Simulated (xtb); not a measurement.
**GFN2-xTB run of Sn3GeH10 (HGe(SnH3)3)**

We compute a geometry optimisation of Sn3GeH10 (HGe(SnH3)3). 

Program for the calculation: xtb 6.7.1.

4 further runs of the same task are left out: 4 set aside as unsound or not needed.

**1. Starting point**

The species is Sn3GeH10 (14 atoms), meant as a singlet with charge 0. Geometry: a GFN2-xTB relaxation, a rough one for these elements and not checked as a minimum. The run starts from this shape.

Bond lengths: Ge1–Sn2 2.585 Å, Ge1–Sn3 2.585 Å, Ge1–Sn4 2.585 Å, Ge1–H5 1.530 Å, Sn2–H6 1.670 Å, Sn2–H7 1.671 Å, Sn2–H8 1.672 Å, Sn3–H9 1.672 Å, Sn3–H10 1.670 Å, Sn3–H11 1.670 Å, Sn4–H12 1.671 Å, Sn4–H13 1.669 Å, Sn4–H14 1.671 Å. Some angles: Sn2–Ge1–Sn3 114.4°, Sn2–Ge1–Sn4 114.9°, Sn3–Ge1–Sn4 114.9°, Ge1–Sn2–H6 113.1°, Ge1–Sn2–H7 113.5°, Ge1–Sn2–H8 113.1°, Sn2–Ge1–H5 103.6°, Sn3–Ge1–H5 103.5°, Sn4–Ge1–H5 103.5°, Ge1–Sn3–H9 112.9°.

**2. A structure relaxation at GFN2-xTB**

Contents of geom.xyz:

```xyz
14
start
Ge     0.37806000    -0.15951000     0.30267000
Sn    -1.67610000    -0.06996000     1.86971000
Sn     1.18765000     2.14946000    -0.52995000
Sn     0.28060000    -1.99697000    -1.51342000
H      1.51048000    -0.62383000     1.22158000
H     -1.36495000    -0.67651000     3.39409000
H     -2.98828000    -0.93263000     1.29880000
H     -2.25240000     1.48077000     2.10865000
H      0.46646000     3.42312000     0.27758000
H      2.83259000     2.37242000    -0.35118000
H      0.86882000     2.42878000    -2.14559000
H      0.45982000    -1.40693000    -3.06682000
H      1.46579000    -3.15861000    -1.33280000
H     -1.16855000    -2.82961000    -1.53331000
```

Run with:

```bash
$ xtb geom.xyz -u 0 --opt vtight --gfn 2 | tee run.log
```

Standard output:

```text
* xtb version 6.7.1
[...]
          :  # basis functions                  50          :
[...]
          :  # electrons                        26          :
[...]
          :  Hamiltonian                  GFN2-xTB          :
[...]
          :  net charge                          0          :
          :  unpaired electrons                  0          :
[...]
   *** convergence criteria satisfied after 13 iterations ***
[...]
   *** GEOMETRY OPTIMIZATION CONVERGED AFTER 1 ITERATIONS ***
[...]
   *** convergence criteria satisfied after 3 iterations ***
[...]
         ::                     SUMMARY                     ::
         :::::::::::::::::::::::::::::::::::::::::::::::::::::
         :: total energy             -13.305654657932 Eh    ::
         :: gradient norm              0.000166664516 Eh/a0 ::
         :: HOMO-LUMO gap              4.134360842371 eV    ::
         ::.................................................::
         :: SCC energy               -13.350675937450 Eh    ::
         :: -> isotropic ES           -0.003683095771 Eh    ::
         :: -> anisotropic ES          0.002582347445 Eh    ::
         :: -> anisotropic XC          0.001611161924 Eh    ::
         :: -> dispersion             -0.011124701609 Eh    ::
         :: repulsion energy           0.045021279518 Eh    ::
         :: add. restraining           0.000000000000 Eh    ::
         :: total charge               0.000000000000 e     ::
         :::::::::::::::::::::::::::::::::::::::::::::::::::::
[...]
        13        2.0000           -0.4122346             -11.2175 (HOMO)
        14                         -0.2602997              -7.0831 (LUMO)
[...]
     #   Z          covCN         q      C6AA      α(0)
     1  32 Ge       3.758     0.152   168.621    23.309
     2  50 Sn       3.742    -0.002   335.919    33.426
     3  50 Sn       3.743    -0.002   335.939    33.427
     4  50 Sn       3.742    -0.002   335.917    33.426
     5   1 H        0.930    -0.084     5.035     3.509
     6   1 H        0.933    -0.002     3.092     2.749
     7   1 H        0.933    -0.009     3.216     2.804
     8   1 H        0.933    -0.009     3.225     2.808
     9   1 H        0.932    -0.010     3.230     2.810
    10   1 H        0.933    -0.002     3.099     2.752
    11   1 H        0.933    -0.008     3.206     2.800
    12   1 H        0.933    -0.009     3.216     2.804
    13   1 H        0.933    -0.002     3.093     2.750
    14   1 H        0.933    -0.009     3.223     2.807
[...]
     #   Z sym  total        # sym  WBO       # sym  WBO       # sym  WBO
 ---------------------------------------------------------------------------
     1  32 Ge   3.114 --     5 H    0.860     3 Sn   0.516     2 Sn   0.516
                             4 Sn   0.515
     2  50 Sn   2.863 --     7 H    0.775     8 H    0.775     6 H    0.769
                             1 Ge   0.516
     3  50 Sn   2.862 --    11 H    0.776     9 H    0.774    10 H    0.769
                             1 Ge   0.516
     4  50 Sn   2.870 --    12 H    0.775    14 H    0.775    13 H    0.769
                             1 Ge   0.515
     5   1 H    0.993 --     1 Ge   0.860
     6   1 H    0.962 --     2 Sn   0.769
     7   1 H    0.981 --     2 Sn   0.775
     8   1 H    0.978 --     2 Sn   0.775
     9   1 H    0.975 --     3 Sn   0.774
[...]
molecular dipole:
                 x           y           z       tot (Debye)
 q only:       -0.064       0.017      -0.064
   full:        0.199      -0.095       0.139       0.664
molecular quadrupole (traceless):
[...]
          | TOTAL ENERGY              -13.305654657932 Eh   |
          | GRADIENT NORM               0.000166664516 Eh/α |
          | HOMO-LUMO GAP               4.134360842371 eV   |
           -------------------------------------------------
[...]
```

Standard error:

```text
normal termination of xtb
```

It also wrote xtbopt.xyz:

```text
14
 energy: -13.305654657932 gnorm: 0.000166664516 xtb: 6.7.1
Ge           0.37806000000000       -0.15951000000000        0.30267000000000
Sn          -1.67610000000000       -0.06996000000000        1.86971000000000
Sn           1.18765000000000        2.14946000000000       -0.52995000000000
Sn           0.28060000000000       -1.99697000000000       -1.51342000000000
H            1.51048000000000       -0.62383000000000        1.22158000000000
H           -1.36495000000000       -0.67651000000000        3.39409000000000
H           -2.98828000000000       -0.93263000000000        1.29880000000000
H           -2.25240000000000        1.48077000000000        2.10865000000000
H            0.46646000000000        3.42312000000000        0.27758000000000
H            2.83259000000000        2.37242000000000       -0.35118000000000
H            0.86882000000000        2.42878000000000       -2.14559000000000
H            0.45982000000000       -1.40693000000000       -3.06682000000000
H            1.46579000000000       -3.15861000000000       -1.33280000000000
H           -1.16855000000000       -2.82961000000000       -1.53331000000000
```

Wall time 0.068 s (1 thread of Intel Xeon at 2.70GHz, shared host).

**3. Outcome**

At GFN2-xTB:

| quantity | value |
| --- | --- |
| total energy at the end | -13.30565 Eh |
| dipole moment | 0.66 D |
| HOMO energy | -11.22 eV |
| LUMO energy | -7.08 eV |
| HOMO–LUMO gap | 4.13 eV |
| dispersion energy | -29.21 kJ/mol |
| mean polarisability (D4 model) | 152.2 bohr³ |

**Reading.** At the final geometry: Bond lengths: Ge1–Sn2 2.585 Å, Ge1–Sn3 2.585 Å, Ge1–Sn4 2.585 Å, Ge1–H5 1.530 Å, Sn2–H6 1.670 Å, Sn2–H7 1.671 Å, Sn2–H8 1.672 Å, Sn3–H9 1.672 Å, Sn3–H10 1.670 Å, Sn3–H11 1.670 Å, Sn4–H12 1.671 Å, Sn4–H13 1.669 Å, Sn4–H14 1.671 Å. Some angles: Sn2–Ge1–Sn3 114.4°, Sn2–Ge1–Sn4 114.9°, Sn3–Ge1–Sn4 114.9°, Ge1–Sn2–H6 113.1°, Ge1–Sn2–H7 113.5°, Ge1–Sn2–H8 113.1°, Sn2–Ge1–H5 103.6°, Sn3–Ge1–H5 103.5°, Sn4–Ge1–H5 103.5°, Ge1–Sn3–H9 112.9°. Mulliken charges run from -0.08 on H5 to +0.15 on Ge1.
